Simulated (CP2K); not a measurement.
**C2H5AlN2 (SMILES C#[C][Al]([NH2])[NH2]) at B3LYP/6-31G(d) (spherical functions)**

What is the energy change on altering one bond length of C2H5AlN2 at B3LYP/6-31G* (spherical functions)? 

The calculation is run with CP2K 2026.2.

6 further runs of the same task are left out: 5 that didn't finish, 1 set aside as unsound or not needed. Runs told in other sessions of the task aren't counted.

## (1) The system as given

C2H5AlN2: 10 atoms, total charge 0, spin state singlet. As SMILES, `C#[C][Al]([NH2])[NH2]`. The coordinates come from a PBE0-D4/def2-TZVP relaxation.

Bond lengths: C1–C2 1.210 Å, C2–Al3 1.908 Å, Al3–N4 1.763 Å, Al3–N5 1.763 Å, C1–H6 1.067 Å, N4–H7 1.006 Å, N4–H8 1.006 Å, N5–H9 1.006 Å, N5–H10 1.006 Å. Some angles: C1–C2–Al3 180.0°, C2–Al3–N4 118.9°, C2–Al3–N5 118.9°, N4–Al3–N5 122.2°, C2–C1–H6 180.0°, Al3–N4–H7 126.4°, Al3–N4–H8 123.3°, Al3–N5–H9 123.3°, Al3–N5–H10 126.4°, H7–N4–H8 110.4°.

## (2) The energy at B3LYP/6-31G(d) (spherical functions)

molecule.xyz reads:

```xyz
10

C     -2.368100     1.221100     0.873300
C     -1.345900     0.693600     0.497800
Al     0.265700    -0.138000    -0.094200
N      0.247600    -1.861100    -0.467000
N      1.722400     0.842900    -0.249900
H     -3.269100     1.686000     1.204200
H      1.027400    -2.410800    -0.785900
H     -0.574800    -2.435200    -0.383700
H      1.750000     1.827100    -0.041300
H      2.627700     0.523400    -0.550300
```

mol.inp reads:

```
&FORCE_EVAL
  METHOD QS
  &DFT
    BASIS_SET_FILE_NAME ./6_31gs.basis
    POTENTIAL_FILE_NAME POTENTIAL
    ! Quickstep
    &QS
      METHOD GAPW
      EPS_DEFAULT 1.0E-10
    &END
    &MGRID
      CUTOFF 280
      REL_CUTOFF 50
      NGRIDS 4
    &END
    ! no periodic images
    &POISSON
      PERIODIC NONE
      POISSON_SOLVER MULTIPOLE
    &END
    &SCF
      SCF_GUESS ATOMIC
      EPS_SCF 1.0E-07
      MAX_SCF 100
      ADDED_MOS 10
      &DIAGONALIZATION
        ALGORITHM STANDARD
      &END
      &MIXING
        METHOD DIRECT_P_MIXING
        ALPHA 0.4
      &END
    &END
    ! exchange and correlation
    &XC
      &XC_FUNCTIONAL
        &HYB_GGA_XC_B3LYP
        &END
      &END
      ! exact exchange
      &HF
        FRACTION 0.2
        &SCREENING
          EPS_SCHWARZ 1.0E-10
        &END
        &MEMORY
          MAX_MEMORY 1050
        &END
      &END
    &END
    &PRINT
      &MOMENTS
        PERIODIC F
        REFERENCE COM
        MAX_MOMENT 1
      &END
      &MO ON
        ENERGIES T
        OCCUPATION_NUMBERS T
        NDIGITS 6
        &EACH
          QS_SCF 0
        &END
        ADD_LAST NUMERIC
      &END
      &LOWDIN ON
      &END
      &HIRSHFELD OFF
      &END
    &END
  &END
  ! atoms, cell and kinds
  &SUBSYS
    &CELL
      ABC 12.9 11.3 9
      PERIODIC NONE
    &END
    &TOPOLOGY
      COORD_FILE_NAME molecule.xyz
      COORD_FILE_FORMAT XYZ
      &CENTER_COORDINATES
      &END
    &END
    &KIND C
      BASIS_SET 6-31Gs
      POTENTIAL ALL
      LEBEDEV_GRID 194
      RADIAL_GRID 100
    &END
    &KIND Al
      BASIS_SET 6-31Gs
      POTENTIAL ALL
      LEBEDEV_GRID 194
      RADIAL_GRID 100
    &END
    &KIND N
      BASIS_SET 6-31Gs
      POTENTIAL ALL
      LEBEDEV_GRID 194
      RADIAL_GRID 100
    &END
    &KIND H
      BASIS_SET 6-31Gs
      POTENTIAL ALL
      LEBEDEV_GRID 194
      RADIAL_GRID 100
    &END
  &END
&END

&GLOBAL
  PROJECT mol
  RUN_TYPE ENERGY
  PRINT_LEVEL MEDIUM
&END
```

The run is started by

```console
$ OMP_NUM_THREADS=1 cp2k.psmp mol.inp > mol.out
```

Standard output:

```text
CP2K| version string:                                       CP2K version 2026.2
[...]
 GLOBAL| Method name                                                        CP2K
[...]
 GLOBAL| Run type                                                         ENERGY
[...]
 DFT| Spin restricted Kohn-Sham (RKS) calculation                            RKS
 DFT| Multiplicity                                                             1
[...]
 DFT| Charge                                                                   0
[...]
 FUNCTIONAL| HYB_GGA_XC_B3LYP:
[...]
 QS| Method:                                                                GAPW
[...]
 QS| Density cutoff [a.u.]:                                                140.0
[...]
 QS| Relative density cutoff [a.u.]:                                        25.0
[...]
                             - Atoms:                                         10
[...]
                             - Spherical basis functions:                     84
[...]
 Number of electrons:                                                         44
[...]
     1 P_Mix/Diag. 0.40E+00    4.8     0.63141665      -431.7835803221 -4.32E+02
[...]
    15 DIIS/Diag.  0.99E-07    1.6     0.00000002      -431.1640720564  8.53E-13
  *** SCF run converged in    15 steps ***
[...]
  Overlap energy of the core charge distribution:               0.00005873190101
  Self energy of the core charge distribution:               -266.81928276278614
  Core Hamiltonian energy:                                   -159.64321671590994
  Hartree energy:                                              87.49275414710266
  Exchange-correlation energy:                                -12.62979861236329
  Hartree-Fock Exchange energy:                                -8.71905961365652
[...]
                     Mulliken Population Analysis
 #  Atom  Element  Kind  Atomic population                           Net charge
       1     C        1          6.213465                             -0.213465
       2     C        1          6.055433                             -0.055433
       3     Al       2         12.425479                              0.574521
       4     N        3          7.890894                             -0.890894
       5     N        3          7.891138                             -0.891138
       6     H        4          0.816340                              0.183660
       7     H        4          0.681052                              0.318948
       8     H        4          0.672303                              0.327697
       9     H        4          0.672855                              0.327145
      10     H        4          0.681040                              0.318960
 # Total charge                             44.000000                  0.000000
[...]
  Dipole moment [Debye]
    X=  0.8087796E+00 Y= -0.4236673E+00 Z= -0.3041957E+00  Total=      0.9623687
 ENERGY| Total FORCE_EVAL ( QS ) energy [hartree]           -431.164072056443899
[...]
```

Wall time 29 s (1 thread of Arm Neoverse V2, shared host); peak memory 0.75 GiB.

## (3) The distorted shape

molecule.xyz reads:

```xyz
10

C     -3.303851     1.880734     1.255976
C     -2.281651     1.353234     0.880476
Al    -0.670051     0.521634     0.288476
N     -0.688151    -1.201466    -0.084324
N      0.786649     1.502534     0.132776
H     -4.204851     2.345634     1.586876
H      1.027400    -2.410800    -0.785900
H     -1.510551    -1.775566    -0.001024
H      0.814249     2.486734     0.341376
H      1.691949     1.183034    -0.167624
```

run.inp reads:

```
&GLOBAL
  PROJECT_NAME run
  RUN_TYPE ENERGY
  PRINT_LEVEL MEDIUM
&END GLOBAL
&FORCE_EVAL
  METHOD QUICKSTEP
  &DFT
    BASIS_SET_FILE_NAME ./6_31gs.basis
    POTENTIAL_FILE_NAME POTENTIAL
    CHARGE 0
    MULTIPLICITY 1
    &QS
      METHOD GAPW
      EPS_DEFAULT 1.0E-10
    &END QS
    &MGRID
      CUTOFF 280
      REL_CUTOFF 50
      NGRIDS 4
    &END MGRID
    &POISSON
      PERIODIC NONE
      POISSON_SOLVER MULTIPOLE
    &END POISSON
    &SCF
      SCF_GUESS ATOMIC
      EPS_SCF 1.0E-07
      MAX_SCF 40
      &OT ON
        MINIMIZER DIIS
        PRECONDITIONER FULL_ALL
      &END OT
      &OUTER_SCF
        EPS_SCF 1.0E-07
        MAX_SCF 10
      &END OUTER_SCF
    &END SCF
    &XC
      &XC_FUNCTIONAL
        &HYB_GGA_XC_B3LYP
        &END HYB_GGA_XC_B3LYP
      &END XC_FUNCTIONAL
      &HF
        FRACTION 0.2
        &SCREENING
          EPS_SCHWARZ 1.0E-10
          SCREEN_ON_INITIAL_P F
        &END SCREENING
        &INTERACTION_POTENTIAL
          POTENTIAL_TYPE COULOMB
        &END INTERACTION_POTENTIAL
        &MEMORY
          MAX_MEMORY 1050
        &END MEMORY
      &END HF
    &END XC
    &PRINT
      &MOMENTS
        PERIODIC F
        REFERENCE COM
        MAX_MOMENT 1
      &END MOMENTS
      &MO_CUBES
        NLUMO 3
        NHOMO -1
        WRITE_CUBE F
      &END MO_CUBES
      &LOWDIN ON
      &END LOWDIN
      &HIRSHFELD OFF
      &END HIRSHFELD
    &END PRINT
  &END DFT
  &SUBSYS
    &CELL
      ABC [angstrom] 12.9 11.9 9.4
      PERIODIC NONE
    &END CELL
    &TOPOLOGY
      COORD_FILE_NAME molecule.xyz
      COORD_FILE_FORMAT XYZ
      &CENTER_COORDINATES
      &END CENTER_COORDINATES
    &END TOPOLOGY
    &KIND C
      BASIS_SET 6-31Gs
      POTENTIAL ALL
      LEBEDEV_GRID 194
      RADIAL_GRID 100
    &END KIND
    &KIND Al
      BASIS_SET 6-31Gs
      POTENTIAL ALL
      LEBEDEV_GRID 194
      RADIAL_GRID 100
    &END KIND
    &KIND N
      BASIS_SET 6-31Gs
      POTENTIAL ALL
      LEBEDEV_GRID 194
      RADIAL_GRID 100
    &END KIND
    &KIND H
      BASIS_SET 6-31Gs
      POTENTIAL ALL
      LEBEDEV_GRID 194
      RADIAL_GRID 100
    &END KIND
  &END SUBSYS
&END FORCE_EVAL
```

The run is started by

```console
$ OMP_NUM_THREADS=1 cp2k.psmp -i run.inp > run.out 2>&1
```

Standard output:

```text
CP2K| version string:                                       CP2K version 2026.2
[...]
 GLOBAL| Method name                                                        CP2K
[...]
 GLOBAL| Run type                                                         ENERGY
[...]
 DFT| Spin restricted Kohn-Sham (RKS) calculation                            RKS
 DFT| Multiplicity                                                             1
[...]
 DFT| Charge                                                                   0
[...]
 FUNCTIONAL| HYB_GGA_XC_B3LYP:
[...]
 QS| Method:                                                                GAPW
[...]
 QS| Density cutoff [a.u.]:                                                140.0
[...]
 QS| Relative density cutoff [a.u.]:                                        25.0
[...]
                             - Atoms:                                         10
[...]
                             - Spherical basis functions:                     84
[...]
 Number of electrons:                                                         44
[...]
     1 OT DIIS     0.15E+00    4.8     0.44815662      -393.2137619005 -3.93E+02
[...]
    14 OT DIIS     0.15E+00    1.7     0.00000010      -430.9669063387  7.47E-11
  *** SCF run converged in    14 steps ***
[...]
  Overlap energy of the core charge distribution:               0.00005849542460
  Self energy of the core charge distribution:               -266.81928276278614
  Core Hamiltonian energy:                                   -160.07819298293319
  Hartree energy:                                              87.94968331701209
  Exchange-correlation energy:                                -12.46765001012771
  Hartree-Fock Exchange energy:                                -8.66361092246406
[...]
                     Mulliken Population Analysis
 #  Atom  Element  Kind  Atomic population                           Net charge
       1     C        1          6.203624                             -0.203624
       2     C        1          6.052076                             -0.052076
       3     Al       2         12.468557                              0.531443
       4     N        3          7.636431                             -0.636431
       5     N        3          7.886187                             -0.886187
       6     H        4          0.810339                              0.189661
       7     H        4          0.922474                              0.077526
       8     H        4          0.669611                              0.330389
       9     H        4          0.674687                              0.325313
      10     H        4          0.676014                              0.323986
 # Total charge                             44.000000                  0.000000
[...]
  Dipole moment [Debye]
    X=  0.2316905E+00 Y=  0.6313817E-01 Z= -0.4475839E-01  Total=      0.2442749
[...]
 WARNING : did not converge in ot_eigensolver
 number of iterations          299  exceeded maximum
 current gradient / target gradient   3.4643496751946787E-005  /    1.0000000000000001E-005
[...]
 HOMO - LUMO gap [eV] :    2.086525
 ENERGY| Total FORCE_EVAL ( QS ) energy [hartree]           -430.966906338733338
[...]
```

Wall time 95 s (1 thread of Arm Neoverse V2, shared host); peak memory 0.75 GiB.

## (4) Outcome

Level: B3LYP/6-31G* (spherical functions).

| quantity | value |
| --- | --- |
| first shape: total energy | -431.16407 Eh |
| first shape: dipole moment | 0.96 D |
| first shape: HOMO energy | -6.29 eV |
| first shape: LUMO energy | 0.11 eV |
| first shape: HOMO–LUMO gap | 6.39 eV |
| distorted shape: total energy | -430.96691 Eh |
| distorted shape: dipole moment | 0.24 D |
| distorted shape: HOMO energy | -6.31 eV |
| distorted shape: LUMO energy | -4.22 eV |
| distorted shape: HOMO–LUMO gap | 2.09 eV |
| energy change with the N4–H7 bond stretched from 1.006 to 2.213 Å | 5.365 eV |

**Reading.** With the N4–H7 bond stretched from 1.006 to 2.213 Å the energy rises by 5.37 eV (124 kcal/mol). The first shape isn't relaxed at this level, so the change isn't measured from a minimum. A restricted reference can't describe the breaking bond well at this length.
